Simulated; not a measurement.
# Al2InN3: a trial structure relaxed

Where does this trial cell of Al2InN3 go when cell and atoms are let free?

Method: DFT PBE, scalar-relativistic, plane waves, PAW.

## Step 1: Starting point

The structure is trigonal, space group P-3m1 (No. 164). The conventional cell has a = 6.170 Å, b = 6.170 Å, c = 4.689 Å, α = 90.00°, β = 90.00°, γ = 120.00°. Al (site symmetry 3m) is surrounded by 1 N at 2.11 Å. In (site symmetry -3m) is surrounded by 2 N at 2.34 Å. Around N (site symmetry 3m) lie 1 Al at 2.11 Å. N (site symmetry -3m) has 2 In at 2.34 Å as nearest neighbours.

As a file:

```xyz
6
Lattice="6.1704 0.0000 0.0000 -3.0852 5.3437 0.0000 0.0000 0.0000 4.6886" Properties=species:S:1:pos:R:3 pbc="T T T"
Al    0.0000    3.5625    1.6111
Al    3.0852    1.7812    3.0775
In    0.0000    0.0000    2.3443
N     0.0000    3.5625    3.7168
N     3.0852    1.7812    0.9718
N     0.0000    0.0000    0.0000
```

Recipe of the guess: random cell by space group and Wyckoff sites (P-3m1, No. 164). Lengths come from tabulated atomic sizes and are only a guess.

## Step 2: Probe: one point on a coarse mesh

Input file input.yaml:

```yaml
crystal:
  lattice:
    - [6.17038183, 0.0, 0.0]
    - [-3.08519091, 5.34370741, 0.0]
    - [0.0, 0.0, 4.6885802]
  atoms:
    - { symbol: Al, position: [0.33333333, 0.66666667, 0.34362277] }
    - { symbol: Al, position: [0.66666667, 0.33333333, 0.65637723] }
    - { symbol: In, position: [0.0, 0.0, 0.5] }
    - { symbol: "N", position: [0.33333333, 0.66666667, 0.79272584] }
    - { symbol: "N", position: [0.66666667, 0.33333333, 0.20727416] }
    - { symbol: "N", position: [0.0, 0.0, 0.0] }
basis:
  ecutwfc: 420
kpoints:
  mp_grid: { grid: [3, 3, 4] }
hamiltonian:
  xc: pbe
scf:
  occupations: { method: gaussian, width: 0.1 }
  lower_state_search: "off"
output:
  forces: true
  stress: true
  eigenvalues: true
```

On the command line:

```console
$ dft run input.yaml --threads 1 --pin off --max-ram 2560MiB --backend cpu --events-out ev --progress --plain --runs-dir out
```

Log, shortened:

```text
[...]
SCF converged after 8 iterations
Free energy (F): -7812.304509 eV
[...]
E sigma→0 (E₀):  -7812.279211 eV
Entropy (-TS):   -0.050595 eV (-8.433 meV/atom)
Fermi energy:    1.747271 eV
[...]
--- Forces (eV/Å), atoms counted from 1 ---
  atom   1  Al     0.00000000     0.00000000     0.79578806
  atom   2  Al    -0.00000000    -0.00000000    -0.79578806
  atom   3  In     0.00000000     0.00000000     0.00000000
  atom   4  N     -0.00000000    -0.00000000    -1.73047591
  atom   5  N      0.00000000     0.00000000     1.73047591
  atom   6  N      0.00000000    -0.00000000     0.00000000
[...]
--- Stress (GPa, compression-positive) ---
       -6.011000       0.000000      -0.000000
        0.000000      -6.011000      -0.000000
       -0.000000      -0.000000     -33.807210
  P = ⅓ Tr σ = -15.2764 GPa (-152.764 kbar)
--- Band table (eV; the first three rows and the last of 10) ---
  k-point 0: bands = ["-12.7477", "-12.4485", "-12.4485", "-12.2800", "-12.2800", "-10.5135", "-10.2149", "-9.7567", "-1.9577", "-0.8303", "-0.4472", "-0.3817", "0.3252", "0.3252", "0.3258", "0.3258", "0.8522", "1.3274", "1.8947", "1.8947", "4.3535", "4.3535", "5.1469"]
[...]
```

Wall time 4.2 s (1 thread of AMD EPYC (Zen 3), shared host); peak memory 0.4 GiB.

Read-out: pressure -15.3 GPa, largest force 1.73 eV/Å, gap on this mesh none (metal). A cheap, loose relaxation comes first.

## Step 3: Spin check on a coarse mesh

input.yaml: that of step 2 with these lines changed.

```diff
@@ -9,5 +9,5 @@
     - { symbol: In, position: [0.0, 0.0, 0.5] }
-    - { symbol: "N", position: [0.33333333, 0.66666667, 0.79272584] }
-    - { symbol: "N", position: [0.66666667, 0.33333333, 0.20727416] }
-    - { symbol: "N", position: [0.0, 0.0, 0.0] }
+    - { symbol: "N", position: [0.33333333, 0.66666667, 0.79272584], spin: 1.0 }
+    - { symbol: "N", position: [0.66666667, 0.33333333, 0.20727416], spin: 1.0 }
+    - { symbol: "N", position: [0.0, 0.0, 0.0], spin: 1.0 }
 basis:
@@ -25 +25,4 @@
   eigenvalues: true
+  populations: true
+magnetization:
+  spin_polarized: true
```

On the command line:

```console
$ dft run input.yaml --threads 1 --pin off --max-ram 2560MiB --backend cpu --events-out ev --progress --plain --runs-dir out
```

Log, shortened:

```text
[...]
SCF converged after 22 iterations
Magnetization: 2.5513 μB (18.2756 up, 15.7244 down)
Absolute magnetization: 3.2470 μB (∫|ρ↑−ρ↓|, with the PAW one-centre terms)
Spin contamination: 0.1700 ħ² per cell (⟨S²⟩ above its minimum at these occupations)
[...]
       -0.000000      -0.000000     -28.785646
  P = ⅓ Tr σ = -13.3504 GPa (-133.504 kbar)
--- Band table (eV; the first three rows and the last of 20) ---
[... band rows left out ...]
[...]
--- Löwdin populations: 6 sites ---
  site symbol       q [e]    m [muB]
     0     Al      2.4020    -0.1556
     1     Al      2.4020    -0.1556
     2     In     12.5588    -0.1523
     3      N      5.5551     0.7225
     4      N      5.5551     0.7225
     5      N      5.3598     1.5839
  spilling = 0.004918 (of n_electrons = 34.000000)
```

Run time: 15 s. Hardware: 1 thread of AMD EPYC (Zen 3), shared host; peak memory 0.44 GiB.

Site by site:

| atom | moment in the atom's sphere (μB) | Löwdin electrons |
| --- | --- | --- |
| Al1 | -0.02 | 2.40 |
| Al2 | -0.02 | 2.40 |
| In3 | 0.01 | 12.56 |
| N4 | 0.55 | 5.55 |
| N5 | 0.55 | 5.55 |
| N6 | 1.29 | 5.36 |

The Löwdin counts miss 0.17 of the 34 electrons, which the atomic orbitals do not span, so they are no charges.

The same cell is solved with trial moments on N. The largest site moment that stays is 1.29 μB and the cell's total 2.55 μB. The workflow keeps spin only above 0.25 μB on a site, so spin is kept from here on.

[end of part 1 of 4]
